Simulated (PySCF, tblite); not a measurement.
# C2H7P: metal-cation adducts

What do calculations give for the metal-cation adducts of C2H7P (`CPC`)?

Programs: tblite 0.8.0 and PySCF 2.14.0, with routines of our own; each step states its level. All values are computed. Atoms count from 0.

### 1 The system as given

10 atoms, charge 0, multiplicity 1; geometry from: start built from the parent or by distance geometry.

### 2 Geometry optimisation with GFN2-xTB

What the job is given:

```
{"job": {"kind": "relax", "xc": "GFN2-xTB", "basis": "xTB"}, "charge": 0, "multiplicity": 1}
C      1.490400     0.250500    -0.068900
P      0.115400    -0.596000     0.788100
C     -1.511100     0.125300     0.515200
H      2.444300    -0.101400     0.276100
H      1.377500     1.350100     0.135000
H      1.435600     0.159400    -1.185100
H      0.178400    -2.025100     0.805000
H     -2.132100    -0.059500     1.410800
H     -1.972700    -0.316500    -0.410300
H     -1.408000     1.222500     0.317800
```

On the command line:

```
$ OMP_NUM_THREADS=1 python redox_run.py task.json out
```

This one command runs all jobs of the session in turn.

The log of the run:

```text
step      E/eV     max force
  0    -280.32020    4.396
  1    -280.72786    3.421
  2    -281.13597    2.093
  3    -281.26923    1.471
  4    -281.36979    0.872
  5    -281.41947    0.892
  6    -281.48379    0.968
  7    -281.54426    1.015
  8    -281.59490    0.513
  9    -281.62926    0.561
 10    -281.65680    0.439
 11    -281.66729    0.329
 12    -281.67520    0.203
 13    -281.68081    0.204
 14    -281.68506    0.149
 15    -281.68790    0.133
 16    -281.68945    0.108
 17    -281.69091    0.121
 18    -281.69372    0.174
 19    -281.69916    0.283
 20    -281.70711    0.348
 21    -281.71339    0.268
 22    -281.71711    0.123
 23    -281.71892    0.103
 24    -281.72015    0.124
 25    -281.72177    0.116
 26    -281.72282    0.074
 27    -281.72349    0.067
 28    -281.72420    0.093
 29    -281.72549    0.148
 30    -281.72728    0.166
 31    -281.72896    0.117
 32    -281.73007    0.083
 33    -281.73094    0.099
 34    -281.73219    0.113
 35    -281.73450    0.170
 36    -281.73768    0.180
 37    -281.74037    0.130
 38    -281.74193    0.094
 39    -281.74270    0.076
 40    -281.74346    0.090
 41    -281.74424    0.097
 42    -281.74531    0.093
 43    -281.74614    0.094
 44    -281.74674    0.057
 45    -281.74701    0.047
 46    -281.74727    0.033
 47    -281.74737    0.025
 48    -281.74744    0.023
 49    -281.74748    0.022
 50    -281.74752    0.022
 51    -281.74756    0.018
 52    -281.74761    0.025
 53    -281.74764    0.022
 54    -281.74767    0.015
 55    -281.74771    0.016
 56    -281.74775    0.016
 57    -281.74779    0.020
 58    -281.74783    0.022
 59    -281.74790    0.026
 60    -281.74803    0.031
 61    -281.74825    0.037
 62    -281.74852    0.045
 63    -281.74874    0.036
 64    -281.74882    0.017
 65    -281.74884    0.011
 66    -281.74886    0.011
 67    -281.74888    0.009
```

The steps of the relaxation: (not every step is listed)

| step | energy from step 0 (eV) | largest force (eV/Å) |
| --- | --- | --- |
| 0 | 0.0000 | 4.3957 |
| 1 | -0.4077 | 3.4213 |
| 2 | -0.8158 | 2.0932 |
| 3 | -0.9490 | 1.4707 |
| 4 | -1.0496 | 0.8716 |
| 5 | -1.0993 | 0.8915 |
| 6 | -1.1636 | 0.9679 |
| 7 | -1.2241 | 1.0145 |
| 8 | -1.2747 | 0.5126 |
| 13 | -1.3606 | 0.2045 |
| 18 | -1.3735 | 0.1739 |
| 23 | -1.3987 | 0.1030 |
| 28 | -1.4040 | 0.0930 |
| 33 | -1.4107 | 0.0994 |
| 38 | -1.4217 | 0.0940 |
| 43 | -1.4259 | 0.0938 |
| 48 | -1.4272 | 0.0228 |
| 53 | -1.4274 | 0.0217 |
| 58 | -1.4276 | 0.0221 |
| 62 | -1.4283 | 0.0454 |
| 63 | -1.4285 | 0.0359 |
| 64 | -1.4286 | 0.0168 |
| 65 | -1.4286 | 0.0114 |
| 66 | -1.4287 | 0.0108 |
| 67 | -1.4287 | 0.0085 |

Close pairs (by a distance rule), those that changed most:

| bond | before (Å) | after (Å) | change (Å) |
| --- | --- | --- | --- |
| P1–C2 | 1.800 | 1.853 | +0.053 |
| C2–H8 | 1.125 | 1.089 | -0.036 |
| C0–H4 | 1.124 | 1.089 | -0.035 |
| C0–H5 | 1.121 | 1.089 | -0.033 |
| C2–H9 | 1.120 | 1.089 | -0.030 |
| P1–H6 | 1.431 | 1.403 | -0.028 |
| C0–P1 | 1.828 | 1.852 | +0.024 |
| C2–H7 | 1.105 | 1.088 | -0.018 |

The end geometry stands in the next job.

### 3 Harmonic vibrations with GFN2-xTB

What the job is given:

```
{"job": {"kind": "ir", "xc": "GFN2-xTB", "basis": "xTB"}, "charge": 0, "multiplicity": 1}
C      1.360524     0.214309    -0.067607
P      0.220491    -0.422217     1.246305
C     -1.383479     0.135918     0.506008
H      2.351882    -0.203479     0.093211
H      1.426324     1.298261     0.016887
H      1.010243    -0.049422    -1.064013
H      0.150431    -1.726850     0.736061
H     -2.203917    -0.334058     1.044047
H     -1.446064    -0.118609    -0.550668
H     -1.468669     1.215456     0.623477
```

The log of the run:

```text
mode    cm-1     km/mol
  1     170.2      0.01
  2     189.8      0.56
  3     274.9      0.07
  4     703.2     13.10
  5     728.3      3.06
  6     751.5     32.91
  7     755.3      0.36
  8     828.5      5.90
  9     942.0     34.86
 10     977.0     22.81
 11    1003.6     22.31
 12    1322.4      0.60
 13    1322.5      1.32
 14    1442.3      0.93
 15    1452.0      2.52
 16    1454.9      5.51
 17    1462.7      3.83
 18    2241.5    228.59
 19    2993.8      1.62
 20    2997.9     18.46
 21    3003.8      0.74
 22    3008.0     22.63
 23    3021.7     10.32
 24    3024.0     13.27
ZPE 215.757  H(298)-E 231.647  G(298)-E 144.329 kJ/mol  S 292.86 J/(mol K)
```

Which atoms move in the most intense modes:

| cm⁻¹ | km/mol | atoms |
| --- | --- | --- |
| 752 | 32.9 | P1 28 %, C0 26 %, C2 26 % |
| 942 | 34.9 | H7 18 %, H3 18 %, H8 13 %, H5 13 % |
| 977 | 22.8 | H6 47 % |
| 1004 | 22.3 | H6 39 % |
| 2242 | 228.6 | H6 97 % |
| 2998 | 18.5 | H5 55 %, H8 37 % |
| 3008 | 22.6 | H4 49 %, H9 44 % |
| 3024 | 13.3 | H3 74 %, H7 17 % |

### 4 Relaxing the molecule at PBE0-D3(BJ)/def2-SVP

Settings changed since step 3:

```diff
@@ -1,2 +1,2 @@
-{"job": {"kind": "ir", "xc": "GFN2-xTB", "basis": "xTB"}, "charge": 0, "multiplicity": 1}
+{"job": {"xc": "PBE0", "basis": "def2-SVP", "d3": "d3bj", "grid": 1, "kind": "geom"}, "charge": 0, "multiplicity": 1}
 C      1.360524     0.214309    -0.067607
```

The log of the run:

```text
step   0  E = -421.38146095  max force = 0.012386
step   1  E = -421.38272912  max force = 0.002757
step   2  E = -421.38276769  max force = 0.000223
step   3  E = -421.38276999  max force = 0.000110
optimisation converged
```

Run time: 7.1 s. Hardware: 1 thread of Arm Neoverse V1, shared host.

Relaxation path:

| step | energy from step 0 (eV) | largest force component (eV/Å) |
| --- | --- | --- |
| 0 | 0.0000 | 0.6369 |
| 1 | -0.0345 | 0.1418 |
| 2 | -0.0356 | 0.0115 |
| 3 | -0.0356 | 0.0057 |

Close pairs (by a distance rule), those that changed most:

| bond | before (Å) | after (Å) | change (Å) |
| --- | --- | --- | --- |
| P1–H6 | 1.403 | 1.430 | +0.028 |
| C0–H3 | 1.088 | 1.100 | +0.013 |
| C2–H7 | 1.088 | 1.100 | +0.012 |
| C0–H5 | 1.089 | 1.101 | +0.012 |
| C2–H8 | 1.089 | 1.101 | +0.012 |
| C0–H4 | 1.089 | 1.101 | +0.012 |
| C2–H9 | 1.089 | 1.101 | +0.012 |
| C0–P1 | 1.852 | 1.854 | +0.002 |

The final coordinates are the input of the step that follows.

| at the end point | value |
| --- | --- |
| point group (found at 0.08 Å tolerance) | Cs |
| rotational constants (GHz, main isotopes) | 15.978, 6.947, 5.366 |
| dipole moment (D) | 1.30 |

### 5 Harmonic vibrations (C₂H₇P): PBE0-D3(BJ)/def2-SVP

What the job is given:

```
{"job": {"xc": "PBE0", "basis": "def2-SVP", "d3": "d3bj", "grid": 2, "kind": "hessian"}, "charge": 0, "multiplicity": 1}
C      1.380237     0.206434    -0.068172
P      0.210781    -0.429103     1.222814
C     -1.401194     0.141158     0.505297
H      2.382321    -0.212209     0.108456
H      1.457722     1.300214     0.029686
H      1.068862    -0.034051    -1.096242
H      0.144752    -1.776814     0.748322
H     -2.231410    -0.321867     1.059388
H     -1.510809    -0.093882    -0.564483
H     -1.483746     1.230988     0.637072
```

The log of the run:

```text
coarse grid: 8136 points
cycle   1  E = -421.3108477304  dE = -7.830e-02  |g| = 2.892e-01  |ddm| = 2.841e+00
cycle   2  E = -421.3058278214  dE =  5.020e-03  |g| = 3.242e-01  |ddm| = 6.608e-01
cycle   3  E = -421.3341504706  dE = -2.832e-02  |g| = 2.114e-02  |ddm| = 3.018e-01
cycle   4  E = -421.3342910794  dE = -1.406e-04  |g| = 6.548e-03  |ddm| = 4.906e-02
cycle   5  E = -421.3343059369  dE = -1.486e-05  |g| = 1.091e-03  |ddm| = 1.473e-02
cycle   6  E = -421.3343062645  dE = -3.276e-07  |g| = 2.346e-04  |ddm| = 1.997e-03
final grid: 71952 points
cycle   7  E = -421.3827562372  dE = -1.175e-05  |g| = 6.206e-03  |ddm| = 2.186e-02
cycle   8  E = -421.3827516582  dE =  4.579e-06  |g| = 7.444e-03  |ddm| = 1.180e-02
cycle   9  E = -421.3827664006  dE = -1.474e-05  |g| = 2.264e-04  |ddm| = 6.699e-03
cycle  10  E = -421.3827664184  dE = -1.786e-08  |g| = 4.743e-05  |ddm| = 4.072e-04
cycle  11  E = -421.3827664191  dE = -6.867e-10  |g| = 1.401e-05  |ddm| = 8.478e-05
cycle  12  E = -421.3827664192  dE = -5.912e-11  |g| = 2.521e-06  |ddm| = 2.505e-05
converged SCF energy = -421.3827664192

mode    cm-1
  1     187.8
  2     197.4
  3     261.0
  4     672.5
  5     707.6
  6     725.1
  7     734.4
  8     822.1
  9     960.0
 10    1008.7
 11    1024.3
 12    1291.0
 13    1308.0
 14    1433.8
 15    1439.3
 16    1447.7
 17    1448.3
 18    2382.7
 19    3053.6
 20    3055.9
 21    3161.2
 22    3163.4
 23    3168.2
 24    3169.1
ZPE 220.251  H(298)-E 236.165  G(298)-E 148.884 kJ/mol  S 292.74 J/(mol K)
```

Run time: 62 s. Hardware: 1 thread of Arm Neoverse V1, shared host; peak memory 1.3 GiB.

Zero-point energy 220.25 kJ/mol (xTB gave 215.76).

### 6 Single point (C₂H₇P): wB97X-D3(BJ)/def2-TZVP

Geometry: PBE0-D3(BJ)/def2-SVP.

Settings changed since step 5:

```diff
@@ -1,2 +1,2 @@
-{"job": {"xc": "PBE0", "basis": "def2-SVP", "d3": "d3bj", "grid": 2, "kind": "hessian"}, "charge": 0, "multiplicity": 1}
+{"job": {"kind": "sp", "xc": "wB97X", "basis": "def2-TZVP", "d3": "d3bj", "grid": 2}, "charge": 0, "multiplicity": 1}
 C      1.380237     0.206434    -0.068172
```

The log of the run:

```text
coarse grid: 8136 points
cycle   1  E = -421.8839650779  dE = -1.775e-02  |g| = 1.874e-01  |ddm| = 2.064e+00
cycle   2  E = -421.8938704564  dE = -9.905e-03  |g| = 6.944e-02  |ddm| = 1.952e-01
cycle   3  E = -421.8950107659  dE = -1.140e-03  |g| = 2.785e-02  |ddm| = 5.904e-02
cycle   4  E = -421.8952387984  dE = -2.280e-04  |g| = 5.802e-03  |ddm| = 2.971e-02
cycle   5  E = -421.8952545846  dE = -1.579e-05  |g| = 1.311e-03  |ddm| = 9.832e-03
cycle   6  E = -421.8952556687  dE = -1.084e-06  |g| = 3.541e-04  |ddm| = 3.983e-03
final grid: 71952 points
cycle   7  E = -421.8895431184  dE = -2.403e-05  |g| = 2.342e-03  |ddm| = 1.865e-02
cycle   8  E = -421.8895439279  dE = -8.094e-07  |g| = 1.650e-03  |ddm| = 2.579e-03
cycle   9  E = -421.8895445324  dE = -6.045e-07  |g| = 1.538e-04  |ddm| = 1.018e-03
cycle  10  E = -421.8895445450  dE = -1.256e-08  |g| = 4.492e-05  |ddm| = 3.023e-04
cycle  11  E = -421.8895445460  dE = -1.090e-09  |g| = 1.608e-05  |ddm| = 8.762e-05
converged SCF energy = -421.8895445460
```

Run time: 6.1 s. Hardware: 1 thread of Arm Neoverse V1, shared host; peak memory 0.61 GiB.

### 7 Geometry optimisation with GFN2-xTB

This step treats C2H7AuP+, `CPC.[Au+]`.

What the job is given:

```
{"job": {"kind": "relax", "xc": "GFN2-xTB", "basis": "xTB"}, "charge": 1, "multiplicity": 1}
C      1.396500     0.200300    -0.073500
P      0.200100    -0.420400     1.199800
C     -1.383700     0.133500     0.508500
H      2.379800    -0.197600     0.087900
H      1.454500     1.296400     0.041000
H      1.057900    -0.035800    -1.105000
H      0.145200    -1.771000     0.737300
H     -2.220000    -0.312900     1.064400
H     -1.501800    -0.100700    -0.565700
H     -1.493100     1.228300     0.642400
Au     0.811500    -0.256200     3.687700
```

The log of the run:

```text
step      E/eV     max force
  0    -375.96154    1.656
  1    -376.06625    1.632
  2    -376.18840    1.513
  3    -376.30316    1.513
  4    -376.42061    1.105
  5    -376.45034    0.417
  6    -376.46008    0.180
  7    -376.46336    0.228
  8    -376.46994    0.317
  9    -376.47368    0.227
 10    -376.47695    0.169
 11    -376.47941    0.170
 12    -376.48303    0.218
 13    -376.48810    0.290
 14    -376.49335    0.228
 15    -376.49587    0.124
 16    -376.49658    0.058
 17    -376.49687    0.054
 18    -376.49715    0.056
 19    -376.49743    0.038
 20    -376.49765    0.036
 21    -376.49781    0.035
 22    -376.49796    0.039
 23    -376.49808    0.027
 24    -376.49817    0.026
 25    -376.49823    0.025
 26    -376.49832    0.041
 27    -376.49845    0.053
 28    -376.49858    0.045
 29    -376.49866    0.026
 30    -376.49870    0.021
 31    -376.49873    0.021
 32    -376.49877    0.017
 33    -376.49880    0.014
 34    -376.49881    0.008
```

Step by step: (not every step is listed)

| step | energy from step 0 (eV) | largest force (eV/Å) |
| --- | --- | --- |
| 0 | 0.0000 | 1.6560 |
| 1 | -0.1047 | 1.6318 |
| 2 | -0.2269 | 1.5133 |
| 3 | -0.3416 | 1.5134 |
| 4 | -0.4591 | 1.1049 |
| 5 | -0.4888 | 0.4166 |
| 6 | -0.4985 | 0.1802 |
| 7 | -0.5018 | 0.2284 |
| 8 | -0.5084 | 0.3169 |
| 10 | -0.5154 | 0.1687 |
| 12 | -0.5215 | 0.2175 |
| 14 | -0.5318 | 0.2276 |
| 16 | -0.5350 | 0.0581 |
| 18 | -0.5356 | 0.0559 |
| 20 | -0.5361 | 0.0362 |
| 22 | -0.5364 | 0.0391 |
| 24 | -0.5366 | 0.0262 |
| 26 | -0.5368 | 0.0413 |
| 28 | -0.5370 | 0.0454 |
| 29 | -0.5371 | 0.0260 |
| 30 | -0.5372 | 0.0207 |
| 31 | -0.5372 | 0.0207 |
| 32 | -0.5372 | 0.0175 |
| 33 | -0.5373 | 0.0137 |
| 34 | -0.5373 | 0.0079 |

Distances of close pairs at the start and the end, largest changes first:

| bond | before (Å) | after (Å) | change (Å) |
| --- | --- | --- | --- |
| P1–Au10 | 2.567 | 2.275 | -0.293 |
| P1–H6 | 1.429 | 1.379 | -0.050 |
| C0–P1 | 1.854 | 1.809 | -0.045 |
| C0–H5 | 1.111 | 1.092 | -0.019 |
| C2–H9 | 1.108 | 1.091 | -0.018 |
| C0–H3 | 1.073 | 1.090 | +0.017 |
| C2–H8 | 1.106 | 1.092 | -0.014 |
| C0–H4 | 1.104 | 1.091 | -0.013 |

The next job starts from the end point, and lists it.

### 8 Harmonic vibrations with GFN2-xTB

What the job is given:

```
{"job": {"kind": "ir", "xc": "GFN2-xTB", "basis": "xTB"}, "charge": 1, "multiplicity": 1}
C      1.431531     0.210134    -0.045429
P      0.201154    -0.476318     1.089595
C     -1.418183     0.138803     0.567934
H      2.413144    -0.215973     0.159226
H      1.480279     1.292341     0.080514
H      1.144895    -0.017841    -1.074354
H      0.167492    -1.818953     0.776263
H     -2.206523    -0.331826     1.154509
H     -1.569652    -0.085748    -0.490094
H     -1.462229     1.218637     0.714334
Au     0.664885    -0.149260     3.292291
```

The log of the run:

```text
mode    cm-1     km/mol
  1     141.1      0.46
  2     162.4      2.60
  3     181.9      0.01
  4     202.1      0.42
  5     231.3      0.20
  6     332.9      7.60
  7     710.8      0.27
  8     747.0      4.13
  9     774.6     13.79
 10     795.0      4.33
 11     845.1     35.29
 12     921.9     64.99
 13     949.2     33.05
 14     955.9    109.55
 15    1313.3     12.79
 16    1315.6     31.36
 17    1381.6      5.90
 18    1391.3      4.07
 19    1392.8     27.48
 20    1400.5     14.80
 21    2409.8     60.87
 22    2973.1      5.74
 23    2976.7     10.79
 24    2993.3      3.95
 25    2995.6      5.92
 26    3007.3      7.92
 27    3007.5      4.81
ZPE 218.375  H(298)-E 238.657  G(298)-E 132.772 kJ/mol  S 355.14 J/(mol K)
```

The strongest bands and the atoms that carry them (share of the mass-weighted mode):

| cm⁻¹ | km/mol | atoms |
| --- | --- | --- |
| 845 | 35.3 | P1 20 %, H3 14 %, H7 14 %, C2 13 % |
| 922 | 65.0 | H7 18 %, H3 18 %, C2 11 %, C0 11 % |
| 949 | 33.0 | H6 46 % |
| 956 | 109.5 | H6 34 %, H9 10 %, H4 10 % |
| 1316 | 31.4 | H3 15 %, H4 14 %, H5 14 %, H7 13 % |
| 1393 | 27.5 | H5 26 %, H8 25 %, H3 13 %, H7 12 % |
| 1400 | 14.8 | H9 22 %, H4 22 %, H7 20 %, H3 20 % |
| 2410 | 60.9 | H6 97 % |

[end of part 1 of 3]
